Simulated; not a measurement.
# Sn5Se2S3: from a guess to a relaxed structure, part 2 of 4

Aim: relax a trial structure of Sn5Se2S3 and see where it ends.

DFT PBE, scalar-relativistic, plane waves, PAW. Earlier steps stand in the parts before.

## (3) Coarse relaxation

The input, input.yaml:

```yaml
crystal:
  lattice:
    - [2.11526731, 1.22125015, 17.27108524]
    - [-2.11526731, 1.22125015, 17.27108524]
    - [0.0, -2.4425003, 17.27108524]
  atoms:
    - { symbol: Sn, position: [0.2, 0.2, 0.2] }
    - { symbol: Sn, position: [0.8, 0.8, 0.8] }
    - { symbol: Sn, position: [0.4, 0.4, 0.4] }
    - { symbol: Sn, position: [0.0, 0.0, 0.0] }
    - { symbol: Sn, position: [0.6, 0.6, 0.6] }
    - { symbol: Se, position: [0.1, 0.1, 0.1] }
    - { symbol: Se, position: [0.9, 0.9, 0.9] }
    - { symbol: S, position: [0.5, 0.5, 0.5] }
    - { symbol: S, position: [0.7, 0.7, 0.7] }
    - { symbol: S, position: [0.3, 0.3, 0.3] }
basis:
  ecutwfc: 420
kpoints:
  mp_grid: { grid: [6, 6, 6] }
hamiltonian:
  xc: pbe
scf:
  occupations: { method: gaussian, width: 0.1 }
  lower_state_search: "off"
output:
  forces: true
  stress: true
  eigenvalues: true
relax:
  adjacent_minimum: "off"
  f_tol: 0.04
  max_steps: 70
  cell: { stress_tol: 0.4 }
```

Command:

```sh
$ dft run input.yaml --threads 4 --pin off --max-ram 8192MiB --backend cpu --events-out ev --progress --plain --runs-dir out
```

The program printed:

```text
Warning: RAYON_NUM_THREADS=4 ignored (pool sized by the plan → 4); use --threads N
basis.fft_grid_basis auto: the FFT boxes are laid along the combinations [[1, 0, -1], [0, 1, -1], [0, 0, 1]] of the cell's own vectors, 4.231, 4.231 and 17.443 Å long. The dense box has 30×30×120 points. Along the cell's own vectors, as sized, it would have 120×120×120, 16.00 times as many. Of the 12 symmetry operations that the crystal satisfies within crystal.symmetry.tolerance (time reversal apart; of a slab, those that keep its plane) the dense box along the cell's own vectors carries 12, and the one as laid loses 8 of those. basis.fft_grid_basis: typed keeps the cell's own vectors: state it where this run's energies or levels are differenced outside the engine with another run's, or held beside a run that keeps those vectors.
Engine: dft, x86_64-unknown-linux-gnu
Pseudopotentials: kind: paw
Pseudopotential: Sn, paw, valence charge 14, recommended cutoff 420 eV (normal), Sn.paw
Pseudopotential: Se, paw, valence charge 16, recommended cutoff 420 eV (normal), Se.paw
Pseudopotential: S, paw, valence charge 6, recommended cutoff 420 eV (normal), S.paw
Functional definition: PBE
  parameter kappa = 0.804
  parameter beta = 0.06672455060314922
  exchange = pbe_x(kappa = kappa, mu = beta*pi^2/3)
  correlation = pbe_c(beta = beta)
Crystal: 10 atoms, lattice volume = 267.695 Å³
Basis set: ecut = 420 eV, 5187 PW (Γ), FFT grids on a1−a3, a2−a3, a3, exchange–correlation on 60×60×240 points (8 copies of the dense FFT grid, shifted against one another)
Bands: 72, of which v1, the nominal top of the filled ones, is band 60 counted from 1 (59 counted from 0)
Symmetry: 12 space group operations
Space group: R-3m (ITA 166), of the structure as read, at distance tolerance 6.4e-5 Å
k-points: 32 of 216
Non-local potential: Sn, projectors of the file, l = 0: 2, l = 1: 2, l = 2: 2, l = 3: 2
Non-local potential: Se, projectors of the file, l = 0: 2, l = 1: 2, l = 2: 3, l = 3: 1
Non-local potential: S, projectors of the file, l = 0: 2, l = 1: 2, l = 2: 2
PAW form: soft (Blöchl's): semilocal exchange-correlation on the pseudo side does not see the compensation charge
PAW one-centre angular grid: Sn, 590 points (default); XC on 64 Gauss nodes
PAW one-centre angular grid: Se, 590 points (default); XC on 64 Gauss nodes
PAW one-centre angular grid: S, 110 points (default); XC on 64 Gauss nodes
Initial density: superposition of atomic densities (neutral atoms: chi_scale 0, normalization atom), corrected by the library's trained network
Initial wavefunctions: pseudopotential atomic-orbital guess
Functional: x = pbe(κ = 0.804, μ = 0.2195149727645171), c = pbe(β = 0.06672455060314922)
SCF iter   1: F=—  HF=-43769.494560 eV  |F-HF|=—  |Δ(HF+E_count)|=         —  Δρ=6.33e-4  dr2=1.85e-3  ethr=1.77e-3  ⟨swp⟩=5.8  Hψ=8465  notcnv=0
preconditioner: auto → Resta (q_TF=auto, 2.387 Å⁻¹)  ε∞=3.0  [insulator: Δε(μ)=0.204 eV  Ē_g=16.192 eV  σ=0.100 eV  W_gap=0.85  n_scr=66 (ndim 8)  ℏωp=22.7 eV  f_vac=0.005  D(μ)=0.25/eV (n_scr^D=2)  ε∞_Penn≈3.0]
SCF iter   2: F=—  HF=-43769.491381 eV  |F-HF|=—  |Δ(HF+E_count)|=   3.18e-3  Δρ=4.20e-4  dr2=4.86e-4  ethr=1.54e-6  ⟨swp⟩=2.2  Hψ=4582  notcnv=0
SCF iter   3: F=—  HF=-43769.491399 eV  |F-HF|=—  |Δ(HF+E_count)|=   1.76e-5  Δρ=1.95e-4  dr2=1.13e-4  ethr=4.05e-7  ⟨swp⟩=2.0  Hψ=3725  notcnv=0
SCF iter   4: F=—  HF=-43769.491449 eV  |F-HF|=—  |Δ(HF+E_count)|=   5.06e-5  Δρ=5.67e-5  dr2=1.37e-5  ethr=9.44e-8  ⟨swp⟩=3.0  Hψ=4056  notcnv=0
SCF iter   5: F=—  HF=-43769.491307 eV  |F-HF|=—  |Δ(HF+E_count)|=   1.42e-4  Δρ=2.20e-5  dr2=1.39e-6  ethr=1.14e-8  ⟨swp⟩=2.0  Hψ=4045  notcnv=0
SCF iter   6: F=—  HF=-43769.491307 eV  |F-HF|=—  |Δ(HF+E_count)|=   4.85e-7  Δρ=9.31e-6  dr2=1.80e-7  ethr=1.16e-9  ⟨swp⟩=2.0  Hψ=4045  notcnv=0
SCF iter   7: F=-43769.491307 eV  HF=-43769.491307 eV  |F-HF|=4.51e-8  |Δ(HF+E_count)|=   2.37e-8  Δρ=1.60e-6  dr2=4.73e-8  ethr=8.33e-11  ⟨swp⟩=9.8  Hψ=11180  notcnv=0
SCF 1 converged in 7 iterations: F = -43769.491307 eV  dr2 = 4.73e-8
relax step   1: F+E_penalty+E_count = -43769.49130686 eV  Δ(F+E_penalty+E_count) = +0.000e0 eV  max|allowed force component| = 5.136e-1 eV/Å  Δτ_max = 0.0000 Å  P = -1.241 GPa  Ω = 267.695 Å³  (7 SCF iters, dr2 threshold 1.00e-7 eV, accepted)
Crystal: 10 atoms, lattice volume = 257.897 Å³
Basis set: ecut = 420 eV, 4977 PW (Γ), FFT grids on a1−a3, a2−a3, a3, exchange–correlation on 60×60×240 points (8 copies of the dense FFT grid, shifted against one another)
Initial density: handed on by an earlier stage of this run
Initial wavefunctions: those handed on with the density
iter 1 solved again at ethr=5.86e-5 eV; its pass at ethr=3.10e-3 eV (dr2=7.03e-2 eV) is discarded
SCF iter   1: F=—  HF=-43769.533751 eV  |F-HF|=—  |Δ(HF+E_count)|=         —  Δρ=4.87e-3  dr2=6.98e-2  ethr=5.86e-5  ⟨swp⟩=2.0  Hψ=11442  notcnv=0
preconditioner: auto → Resta (q_TF=auto, 2.402 Å⁻¹)  ε∞=3.0  [insulator: Δε(μ)=0.364 eV  Ē_g=16.317 eV  σ=0.100 eV  W_gap=0.99  n_scr=66 (ndim 8)  ℏωp=23.1 eV  f_vac=0.004  D(μ)=0.03/eV (n_scr^D=0)  ε∞_Penn≈3.0]
SCF iter   2: F=—  HF=-43769.520058 eV  |F-HF|=—  |Δ(HF+E_count)|=   1.37e-2  Δρ=2.44e-3  dr2=2.16e-2  ethr=5.82e-5  ⟨swp⟩=2.0  Hψ=2930  notcnv=0
SCF iter   3: F=—  HF=-43769.517400 eV  |F-HF|=—  |Δ(HF+E_count)|=   2.66e-3  Δρ=6.43e-4  dr2=2.52e-3  ethr=1.80e-5  ⟨swp⟩=2.0  Hψ=2683  notcnv=0
SCF iter   4: F=—  HF=-43769.517467 eV  |F-HF|=—  |Δ(HF+E_count)|=   6.69e-5  Δρ=1.92e-4  dr2=3.10e-4  ethr=2.10e-6  ⟨swp⟩=2.1  Hψ=3393  notcnv=0
SCF iter   5: F=—  HF=-43769.517290 eV  |F-HF|=—  |Δ(HF+E_count)|=   1.77e-4  Δρ=8.18e-5  dr2=9.65e-5  ethr=2.58e-7  ⟨swp⟩=2.0  Hψ=2654  notcnv=0
SCF iter   6: F=—  HF=-43769.517297 eV  |F-HF|=—  |Δ(HF+E_count)|=   7.01e-6  Δρ=2.84e-5  dr2=5.73e-6  ethr=8.04e-8  ⟨swp⟩=1.7  Hψ=2347  notcnv=0
SCF iter   7: F=-43769.517300 eV  HF=-43769.517300 eV  |F-HF|=1.02e-8  |Δ(HF+E_count)|=   2.51e-6  Δρ=6.74e-6  dr2=2.73e-7  ethr=8.33e-10  ⟨swp⟩=7.6  Hψ=9918  notcnv=0
the search or the solves at the SCF's close seem to have found levels that the self-consistency loop had missed (the run counts 1). By its estimate they hold under 1e-12 electrons; where the run keeps them, the occupations were computed again with them
SCF 2 converged in 7 iterations: F = -43769.517300 eV  dr2 = 2.73e-7
relax step   2: F+E_penalty+E_count = -43769.51729964 eV  Δ(F+E_penalty+E_count) = -2.599e-2 eV  max|allowed force component| = 6.175e-1 eV/Å  Δτ_max = 0.1940 Å  P = +0.472 GPa  Ω = 257.897 Å³  energy of the carried Pulay correction = +1.318e-3 eV  (7 SCF iters, dr2 threshold 1.00e-6 eV, accepted)
Crystal: 10 atoms, lattice volume = 261.130 Å³
Basis set: ecut = 420 eV, 5025 PW (Γ), FFT grids on a1−a3, a2−a3, a3, exchange–correlation on 60×60×240 points (8 copies of the dense FFT grid, shifted against one another)
iter 1 solved again at ethr=1.47e-5 eV; its pass at ethr=3.10e-3 eV (dr2=1.76e-2 eV) is discarded
SCF iter   1: F=—  HF=-43769.613047 eV  |F-HF|=—  |Δ(HF+E_count)|=         —  Δρ=2.28e-3  dr2=1.75e-2  ethr=1.47e-5  ⟨swp⟩=2.0  Hψ=12212  notcnv=0
preconditioner: auto → Resta (q_TF=auto, 2.397 Å⁻¹)  ε∞=3.0  [insulator: Δε(μ)=0.285 eV  Ē_g=16.262 eV  σ=0.100 eV  W_gap=0.96  n_scr=66 (ndim 8)  ℏωp=23.0 eV  f_vac=0.003  D(μ)=0.09/eV (n_scr^D=0)  ε∞_Penn≈3.0]
SCF iter   2: F=—  HF=-43769.609679 eV  |F-HF|=—  |Δ(HF+E_count)|=   3.37e-3  Δρ=1.16e-3  dr2=5.46e-3  ethr=1.46e-5  ⟨swp⟩=1.4  Hψ=2844  notcnv=0
SCF iter   3: F=—  HF=-43769.608952 eV  |F-HF|=—  |Δ(HF+E_count)|=   7.27e-4  Δρ=2.65e-4  dr2=4.22e-4  ethr=4.55e-6  ⟨swp⟩=2.0  Hψ=2694  notcnv=0
SCF iter   4: F=—  HF=-43769.608721 eV  |F-HF|=—  |Δ(HF+E_count)|=   2.31e-4  Δρ=9.32e-5  dr2=6.65e-5  ethr=3.51e-7  ⟨swp⟩=2.2  Hψ=3620  notcnv=0
SCF iter   5: F=—  HF=-43769.608737 eV  |F-HF|=—  |Δ(HF+E_count)|=   1.62e-5  Δρ=3.87e-5  dr2=1.63e-5  ethr=5.54e-8  ⟨swp⟩=2.0  Hψ=2757  notcnv=0
SCF iter   6: F=-43769.608738 eV  HF=-43769.608738 eV  |F-HF|=1.92e-7  |Δ(HF+E_count)|=   1.14e-6  Δρ=1.17e-5  dr2=7.38e-7  ethr=8.33e-10  ⟨swp⟩=5.4  Hψ=10326  notcnv=0
the search or the solves at the SCF's close seem to have found levels that the self-consistency loop had missed (the run counts 1). By its estimate they hold under 1e-12 electrons; where the run keeps them, the occupations were computed again with them
SCF 3 converged in 6 iterations: F = -43769.608738 eV  dr2 = 7.38e-7
relax step   3: F+E_penalty+E_count = -43769.60873826 eV  Δ(F+E_penalty+E_count) = -9.144e-2 eV  max|allowed force component| = 7.631e-3 eV/Å  Δτ_max = 0.0823 Å  P = -0.199 GPa  Ω = 261.130 Å³  energy of the carried Pulay correction = +8.779e-4 eV  (6 SCF iters, dr2 threshold 1.00e-6 eV, accepted)
Initial wavefunctions: pseudopotential atomic-orbital guess (no wavefunctions were taken with the density)
iter 1 solved again at ethr=1.87e-7 eV; its pass at ethr=3.10e-3 eV (dr2=2.24e-4 eV) is discarded
SCF iter   1: F=—  HF=-43769.608115 eV  |F-HF|=—  |Δ(HF+E_count)|=         —  Δρ=2.28e-5  dr2=8.94e-7  ethr=1.87e-7  ⟨swp⟩=3.1  Hψ=13668  notcnv=0
preconditioner: auto → Resta (q_TF=auto, 2.397 Å⁻¹)  ε∞=3.0  [insulator: Δε(μ)=0.286 eV  Ē_g=16.263 eV  σ=0.100 eV  W_gap=0.96  n_scr=66 (ndim 8)  ℏωp=23.0 eV  f_vac=0.003  D(μ)=0.09/eV (n_scr^D=0)  ε∞_Penn≈3.0]
SCF iter   2: F=—  HF=-43769.607851 eV  |F-HF|=—  |Δ(HF+E_count)|=   2.64e-4  Δρ=1.25e-5  dr2=2.24e-7  ethr=7.45e-10  ⟨swp⟩=2.1  Hψ=4228  notcnv=0
SCF iter   3: F=—  HF=-43769.607852 eV  |F-HF|=—  |Δ(HF+E_count)|=   3.58e-7  Δρ=3.71e-6  dr2=6.11e-8  ethr=1.87e-10  ⟨swp⟩=2.0  Hψ=3044  notcnv=0
SCF iter   4: F=—  HF=-43769.607852 eV  |F-HF|=—  |Δ(HF+E_count)|=   5.09e-8  Δρ=1.05e-6  dr2=1.01e-8  ethr=5.09e-11  ⟨swp⟩=2.0  Hψ=3044  notcnv=0
iter 5 did not close the SCF: its close was put off for the readings that it lacked (scf_convergence_deferred on its scf_iter line)
SCF iter   5: F=-43769.607852 eV  HF=-43769.607852 eV  |F-HF|=9.02e-10  |Δ(HF+E_count)|=   4.71e-9  Δρ=4.63e-7  dr2=1.56e-9  ethr=8.40e-12  ⟨swp⟩=2.0  Hψ=2994  notcnv=0
SCF iter   6: F=-43769.607852 eV  HF=-43769.607852 eV  |F-HF|=1.46e-11  |Δ(HF+E_count)|=  2.33e-10  Δρ=1.45e-7  dr2=6.65e-11  ethr=1.30e-12  ⟨swp⟩=2.4  Hψ=7260  notcnv=0
SCF 4 converged in 6 iterations: F = -43769.607852 eV  dr2 = 6.65e-11
relax step   4: F+E_penalty+E_count = -43769.60785170 eV  Δ(F+E_penalty+E_count) = +8.866e-4 eV  max|allowed force component| = 7.812e-3 eV/Å  Δτ_max = 0.0000 Å  P = -0.199 GPa  Ω = 261.130 Å³  stress off target by 2.58e-1 GPa  SCF on the basis re-selected at this cell (its energy is not comparable with the rows above)  (6 SCF iters)
basis re-selected at this cell: Δ(F+E_penalty+E_count) = +8.866e-4 eV, ΔP = +0.000 GPa vs the last step (what re-selecting the basis moved, of the pressure what is left beyond the Pulay correction that the steps carried, after the strain that the cell walked since its last selection, with what the two solves' SCF thresholds leave and, on support functions, any second-order correction that the steps lacked; it is no measure of the basis error at this ecutwfc). This SCF's stress stands 2.58e-1 GPa from its target on what of the cell is left free (relax.cell.stress_tol is 4.00e-1 GPa) and its largest allowed force component is 7.81e-3 eV/Å (relax.f_tol is 4.00e-2 eV/Å): within both
SCF converged after 6 iterations
Free energy (F): -43769.607852 eV
Harris-Foulkes:  -43769.607852 eV  (|F-HF|=1.46e-11)
Internal energy: -43769.607402 eV  (E = F + TS)
E sigma→0 (E₀):  -43769.607627 eV
Entropy (-TS):   -0.000450 eV (-0.045 meV/atom)
Fermi energy:    8.750817 eV
--- Per-component energies (eV) ---
  E_band       = -1292.703003
  E_kinetic    = 1476.226475
  E_local      = -10710.359613  (includes V_loc(G=0)·N_el)
  E_nonlocal   = -1270.381991
  E_hartree    = 5736.365816
  E_xc         = -2415.354696
  E_vxc        = -940.000095  (∫ρ·V_xc dr)
  E_paw        = -26285.043396  (= ΣΔE_a)
  E_vpaw       = -1320.917957  (= ΣTr[D̂ρ^β])
  E_aug_tail   = -0.001185  (compensation charges beyond the density's cutoff)
  E_ewald      = -10301.058813
  E_smearing   = -0.000450  (= −TS)
  E_closure    = -0.000000  (closes the sum)
  Σ components = -43769.607852   (vs F -43769.607852, Δ=0.00e0)
--- Forces (eV/Å), atoms counted from 1 ---
  atom   1  Sn     0.00000000     0.00000000    -0.00284257
  atom   2  Sn    -0.00000000    -0.00000000     0.00284257
  atom   3  Sn     0.00000000     0.00000000     0.00781185
  atom   4  Sn     0.00000000     0.00000000    -0.00000000
  atom   5  Sn    -0.00000000    -0.00000000    -0.00781185
  atom   6  Se     0.00000000    -0.00000000    -0.00343146
  atom   7  Se     0.00000000     0.00000000     0.00343146
  atom   8  S     -0.00000000    -0.00000000    -0.00000000
  atom   9  S     -0.00000000    -0.00000000     0.00201065
  atom  10  S      0.00000000     0.00000000    -0.00201065
  max |Σ_I F_I| component: 4.34e-19 eV/Å
--- Stress (GPa, compression-positive) ---
       -0.257903       0.000000      -0.000000
        0.000000      -0.257903       0.000000
       -0.000000       0.000000      -0.080290
  P = ⅓ Tr σ = -0.1987 GPa (-1.987 kbar)
--- Band table (eV; the first three rows and the last of 32) ---
  k-point 0: bands = ["-39.1242", "-39.1242", "-39.1221", "-39.1221", "-39.1221", "-39.1221", "-39.1117", "-39.1117", "-39.1117", "-39.1117", "-13.1302", "-13.1282", "-13.1282", "-13.1248", "-13.1248", "-13.1192", "-13.1192", "-13.1165", "-13.1165", "-13.1145", "-13.1145", "-13.1138", "-13.1138", "-13.1117", "-13.1117", "-13.1084", "-13.1076", "-13.1072", "-13.1072", "-13.1055", "-13.1055", "-13.1027", "-13.1027", "-13.0960", "-13.0960", "-5.2647", "-5.0239", "-4.9356", "-4.4128", "-4.3477", "0.7358", "0.7861", "2.2875", "2.2931", "3.5168", "5.9824", "5.9824", "6.0268", "6.0268", "6.0754", "6.0754", "6.1993", "6.5822", "6.5822", "6.6073", "6.6073", "7.1228", "7.1537", "8.1816", "8.2127", "9.4384", "9.4838", "10.0488", "10.0488", "10.1043", "10.1043", "11.2583", "11.2639", "11.4450", "11.4450", "11.6253", "11.6253"]
  k-point 1: bands = ["-39.1242", "-39.1242", "-39.1221", "-39.1221", "-39.1221", "-39.1221", "-39.1117", "-39.1117", "-39.1117", "-39.1117", "-13.1315", "-13.1288", "-13.1263", "-13.1250", "-13.1238", "-13.1211", "-13.1197", "-13.1166", "-13.1151", "-13.1140", "-13.1131", "-13.1119", "-13.1107", "-13.1106", "-13.1102", "-13.1098", "-13.1086", "-13.1071", "-13.1069", "-13.1049", "-13.1042", "-13.1037", "-13.1023", "-13.0979", "-13.0954", "-5.0869", "-4.8739", "-4.7643", "-4.3100", "-4.2299", "0.9341", "0.9904", "1.9967", "2.0915", "2.6820", "4.8878", "5.2712", "5.4952", "5.5268", "5.6732", "5.7381", "5.9542", "6.1237", "6.4227", "6.5772", "7.0551", "7.1400", "7.4035", "7.7273", "8.0265", "9.3807", "10.0718", "10.1373", "10.2180", "10.2660", "10.7599", "11.0772", "11.1519", "11.7324", "12.1753", "12.3078", "12.3431"]
  k-point 2: bands = ["-39.1241", "-39.1241", "-39.1221", "-39.1221", "-39.1221", "-39.1221", "-39.1117", "-39.1117", "-39.1116", "-39.1116", "-13.1405", "-13.1320", "-13.1288", "-13.1270", "-13.1257", "-13.1235", "-13.1210", "-13.1164", "-13.1155", "-13.1151", "-13.1133", "-13.1116", "-13.1096", "-13.1093", "-13.1070", "-13.1069", "-13.1052", "-13.1049", "-13.1027", "-13.1018", "-13.1012", "-13.0994", "-13.0978", "-13.0955", "-13.0945", "-4.6373", "-4.5194", "-4.3551", "-4.1126", "-4.0061", "0.9977", "1.0710", "1.5313", "1.6502", "1.9599", "3.6546", "4.0838", "5.0007", "5.1255", "5.1257", "5.2695", "5.6592", "5.7583", "5.8429", "5.9274", "6.0108", "6.4917", "7.1418", "7.5543", "8.1992", "9.3837", "9.8989", "10.1576", "10.3921", "10.8497", "11.1270", "11.6377", "11.7129", "11.8000", "12.0230", "12.0673", "12.4662"]
  k-point 31: bands = ["-39.1242", "-39.1242", "-39.1221", "-39.1221", "-39.1221", "-39.1221", "-39.1117", "-39.1117", "-39.1117", "-39.1117", "-13.1302", "-13.1282", "-13.1282", "-13.1247", "-13.1247", "-13.1189", "-13.1189", "-13.1171", "-13.1171", "-13.1140", "-13.1140", "-13.1138", "-13.1138", "-13.1122", "-13.1122", "-13.1084", "-13.1076", "-13.1069", "-13.1069", "-13.1046", "-13.1046", "-13.1038", "-13.1038", "-13.0959", "-13.0959", "-5.2019", "-5.1809", "-4.7301", "-4.6171", "-4.2537", "0.5041", "1.3819", "1.4707", "3.1078", "3.1289", "5.9824", "5.9824", "6.0268", "6.0268", "6.0755", "6.0755", "6.5143", "6.5323", "6.5755", "6.5755", "6.6141", "6.6141", "7.6983", "7.7295", "8.5193", "9.0249", "9.8654", "9.8654", "10.2322", "10.2723", "10.5957", "10.5957", "10.7387", "10.7387", "12.3703", "12.3981", "12.4570"]
--- Relaxed structure (3 steps of the walk, 3 accepted, 1 SCFs on fresh bases) ---
  F+E_penalty+E_count = -43769.60785170 eV   max|allowed force component| = 7.812e-3 eV/Å   (the final SCF, on the basis selected at the relaxed cell)
  cell:  # Å, volume = 261.1297 Å³
    - [2.10256503096577, 1.213916486616785, 17.051667046863795]
    - [-2.10256503096577, 1.213916486616785, 17.051667046863795]
    - [-5.8154026806003395e-33, -2.42783297323357, 17.051667046863795]
  atoms:
    - { symbol: Sn, position: [0.1989009228496807, 0.1989009228496807, 0.1989009228496807] }
    - { symbol: Sn, position: [0.8010990771503194, 0.8010990771503194, 0.8010990771503194] }
    - { symbol: Sn, position: [0.3978180064695404, 0.3978180064695404, 0.3978180064695404] }
    - { symbol: Sn, position: [-1.0044090755566209e-19, -1.0044090755566272e-19, -1.0044090755566236e-19] }
    - { symbol: Sn, position: [0.6021819935304596, 0.6021819935304596, 0.6021819935304596] }
    - { symbol: Se, position: [0.099486282900844, 0.099486282900844, 0.099486282900844] }
    - { symbol: Se, position: [0.9005137170991562, 0.9005137170991562, 0.9005137170991562] }
    - { symbol: S, position: [0.5000000000000001, 0.5000000000000001, 0.5000000000000001] }
    - { symbol: S, position: [0.6988842523161964, 0.6988842523161964, 0.6988842523161964] }
    - { symbol: S, position: [0.3011157476838037, 0.3011157476838037, 0.3011157476838037] }
```

Run time: 2.9 min. Hardware: 4 threads of Intel Xeon at 2.50GHz (Skylake/Cascade Lake), shared host; peak memory 1.1 GiB.

The steps of the relaxation:

| step | E - E(step 1) (eV/cell) | largest force component (eV/Å) | pressure (GPa) | volume (Å³) |
| --- | --- | --- | --- | --- |
| 1 | 0.0000 | 0.5136 | -1.24 | 267.70 |
| 2 | -0.0260 | 0.6175 | 0.47 | 257.90 |
| 3 | -0.1174 | 0.0076 | -0.20 | 261.13 |
| 4 | -0.1165 | 0.0078 | -0.20 | 261.13 |

Step 1 is the start. Step 4 repeats the geometry before it on a plane-wave basis chosen anew for that cell, so its energy need not be comparable with the rows above.

Lengths and angles in the start's conventional setting:

|  | before | after | change |
| --- | --- | --- | --- |
| a (Å) | 4.231 | 4.205 | -0.6 % |
| b (Å) | 4.231 | 4.205 | -0.6 % |
| c (Å) | 51.813 | 51.155 | -1.3 % |
| volume (Å³/atom) | 26.77 | 26.11 | -2.5 % |
| shortest distance (Å) | 2.991 | 2.934 | -1.9 % |
| space group (0.01 Å) | R-3m | R-3m | same |

Forces and stress were held to the start's 12 operations: a distortion of lower symmetry was not tested.

(Part 2 of 4 ends here.)
